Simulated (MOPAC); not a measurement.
**PM3 (COSMO thf) run of C3H9BF− (SMILES CCC[BH2-]F)**

Wanted: a geometry optimisation of C3H9BF−. 

The calculation is run with MOPAC 23.2.5.

4 further runs of the same task are left out: 2 that didn't finish, 2 set aside as unsound or not needed.

### Step 1. Starting point

The species is C3H9BF− (14 atoms), meant as a singlet with charge -1. SMILES: `CCC[BH2-]F`. The run starts from this shape.

Bond lengths: C1–C2 1.525 Å, C2–C3 1.533 Å, C3–B4 1.609 Å, B4–F5 1.455 Å, C1–H6 1.110 Å, C1–H7 1.111 Å, C1–H8 1.112 Å, C2–H9 1.114 Å, C2–H10 1.113 Å, C3–H11 1.112 Å, C3–H12 1.111 Å, B4–H13 1.192 Å, B4–H14 1.192 Å. Some angles: C1–C2–C3 111.1°, C2–C3–B4 111.7°, C3–B4–F5 109.6°, C1–C2–H9 108.7°, C1–C2–H10 108.8°, C3–C2–H9 109.8°, C3–C2–H10 109.7°, C2–C1–H6 109.7°, C2–C1–H7 110.4°, C2–C1–H8 110.3°.

### Step 2. A structure relaxation at PM3 (COSMO thf)

The input, job.mop:

```
PM3 SINGLET CYCLES=200 CHARGE=-1 GNORM=1 EPS=7.43 AUX(PRECISION=6) THREADS=1 CHARGE=-1


C   1.09581 1 -0.06734 1  0.04080 1
C   2.62052 1 -0.08963 1  0.04243 1
C   3.16406 1 -0.73150 1 -1.23970 1
B   4.77235 1 -0.76756 1 -1.25136 1
F   5.23776 1 -1.38204 1 -2.48521 1
H   0.72764 1  0.40456 1  0.97607 1
H   0.69334 1 -1.10131 1 -0.01802 1
H   0.71894 1  0.51992 1 -0.82496 1
H   2.96829 1 -0.66641 1  0.92919 1
H   2.99354 1  0.95518 1  0.12709 1
H   2.81333 1 -0.15579 1 -2.12375 1
H   2.78906 1 -1.77435 1 -1.32417 1
H   5.21556 1  0.33687 1 -1.17770 1
H   5.16843 1 -1.40732 1 -0.32677 1
```

The run is started by

```console
obabel -:"CCC[BH2-]F" --gen3d -omop -xk "PM3 SINGLET CYCLES=200 CHARGE=-1 GNORM=1 EPS=7.43 AUX(PRECISION=6) THREADS=1" -O job.mop
mopac job.mop
```

job.out:

```text
MOPAC v23.2.5
PM3 CALCULATION RESULTS
[...]
 *  GNORM      - EXIT WHEN GRADIENT NORM DROPS BELOW 1.000
[...]
           Empirical Formula: C3 H9 B F  =    14 atoms
      MOLECULAR POINT GROUP   :   Cs
[...]
 CYCLE:     1 TIME:   0.008 TIME LEFT:  2.00D  GRAD.:    52.777 HEAT: -198.1230
[...]
 CYCLE:    17 TIME:   0.008 TIME LEFT:  2.00D  GRAD.:     0.649 HEAT: -200.3101
[...]
     SCF FIELD WAS ACHIEVED
[...]
          FINAL HEAT OF FORMATION =       -200.31015 KCAL/MOL =    -838.09767 KJ/MOL
          VAN DER WAALS AREA      =        126.69 SQUARE ANGSTROMS
          DIELECTRIC ENERGY       =         -2.40330 EV
          COSMO AREA              =        126.69 SQUARE ANGSTROMS
          COSMO VOLUME            =        112.71 CUBIC ANGSTROMS
          GRADIENT NORM           =          0.64907          =       0.17347 PER ATOM
          IONIZATION POTENTIAL    =          9.036930 EV
          HOMO LUMO ENERGIES (EV) =         -9.037  4.669
          NO. OF FILLED LEVELS    =         16
          MOLECULAR WEIGHT        =         74.9125         POINT GROUP:  Cs
[...]
                             CARTESIAN COORDINATES
   1    C        1.103357817    -0.064828712     0.045606602
   2    C        2.617615744    -0.097799501     0.023616375
   3    C        3.155851453    -0.731916927    -1.240175958
   4    B        4.787320413    -0.772412769    -1.254462397
   5    F        5.235352936    -1.368704467    -2.461362615
   6    H        0.719022789     0.398440653     0.963492146
   7    H        0.677130639    -1.075564905    -0.013882636
   8    H        0.699954070     0.504722379    -0.802399459
   9    H        2.993429922    -0.648288085     0.909168297
  10    H        3.016617612     0.930855801     0.127041747
  11    H        2.775566821    -0.181609791    -2.120890026
  12    H        2.746017865    -1.753655124    -1.344991424
  13    H        5.235248887     0.296356260    -1.170028450
[...]
              NET ATOMIC CHARGES AND DIPOLE CONTRIBUTIONS
  ATOM NO.   TYPE          CHARGE      No. of ELECS.   s-Pop       p-Pop
    1          C          -0.121069        4.1211     1.14299     2.97808
    2          C          -0.072061        4.0721     1.15231     2.91975
    3          C          -0.185026        4.1850     1.15386     3.03116
    4          B          -0.324066        3.3241     0.88319     2.44087
    5          F          -0.277772        7.2778     1.63969     5.63809
    6          H           0.027152        0.9728     0.97285
    7          H           0.031845        0.9682     0.96815
    8          H           0.031901        0.9681     0.96810
    9          H           0.036322        0.9637     0.96368
   10          H           0.036238        0.9638     0.96376
   11          H           0.022229        0.9778     0.97777
   12          H           0.021934        0.9781     0.97807
[...]
 DIPOLE           X         Y         Z       TOTAL
 POINT-CHG.    -6.009     1.078     1.932     6.403
 HYBRID        -0.489     0.061     0.116     0.506
 SUM           -6.498     1.139     2.048     6.908
[...]
 * JOB ENDED NORMALLY *
[...]
```

Run time: 0.2 s. Hardware: 1 thread of Arm Neoverse N1, shared host.

Step by step:

| step | energy from the first frame kept (eV) | largest force (eV/Å) |
| --- | --- | --- |
| 0 | 0.0000 | 1.1602 |
| 1 | -0.0098 | 1.9247 |
| 2 | -0.0677 | 0.3746 |
| 3 | -0.0709 | 0.5506 |
| 4 | -0.0766 | 0.1803 |
| 5 | -0.0798 | 0.3184 |
| 6 | -0.0847 | 0.1682 |
| 7 | -0.0890 | 0.2903 |
| 8 | -0.0895 | 0.3333 |
| 9 | -0.0919 | 0.2177 |
| 10 | -0.0919 | 0.1150 |
| 11 | -0.0933 | 0.1267 |
| 12 | -0.0949 | 0.0631 |
| 13 | -0.0950 | 0.0591 |
| 14 | -0.0948 | 0.0228 |
| 15 | -0.0948 | 0.0247 |
| 16 | -0.0948 | 0.0133 |

After the run. Bond lengths: C1–C2 1.515 Å, C2–C3 1.513 Å, C3–B4 1.632 Å, B4–F5 1.419 Å, C1–H6 1.098 Å, C1–H7 1.099 Å, C1–H8 1.098 Å, C2–H9 1.108 Å, C2–H10 1.108 Å, C3–H11 1.106 Å, C3–H12 1.106 Å, B4–H13 1.162 Å, B4–H14 1.162 Å. Some angles: C1–C2–C3 112.1°, C2–C3–B4 111.9°, C3–B4–F5 109.5°, C1–C2–H9 109.8°, C1–C2–H10 109.8°, C3–C2–H9 109.8°, C3–C2–H10 109.8°, C2–C1–H6 111.8°, C2–C1–H7 111.5°, C2–C1–H8 111.5°.

### Step 3. Outcome

Level: PM3 (COSMO thf).

```
         quantity            value
      HOMO energy         -9.04 eV
      LUMO energy          4.67 eV
    HOMO–LUMO gap         13.71 eV
heat of formation  -200.3 kcal/mol
```

What this shows: At the final geometry: Bond lengths: C1–C2 1.515 Å, C2–C3 1.513 Å, C3–B4 1.632 Å, B4–F5 1.419 Å, C1–H6 1.098 Å, C1–H7 1.099 Å, C1–H8 1.098 Å, C2–H9 1.108 Å, C2–H10 1.108 Å, C3–H11 1.106 Å, C3–H12 1.106 Å, B4–H13 1.162 Å, B4–H14 1.162 Å. Some angles: C1–C2–C3 112.1°, C2–C3–B4 111.9°, C3–B4–F5 109.5°, C1–C2–H9 109.8°, C1–C2–H10 109.8°, C3–C2–H9 109.8°, C3–C2–H10 109.8°, C2–C1–H6 111.8°, C2–C1–H7 111.5°, C2–C1–H8 111.5°. The optimisation took 16 steps and changed the energy by -0.095 eV.
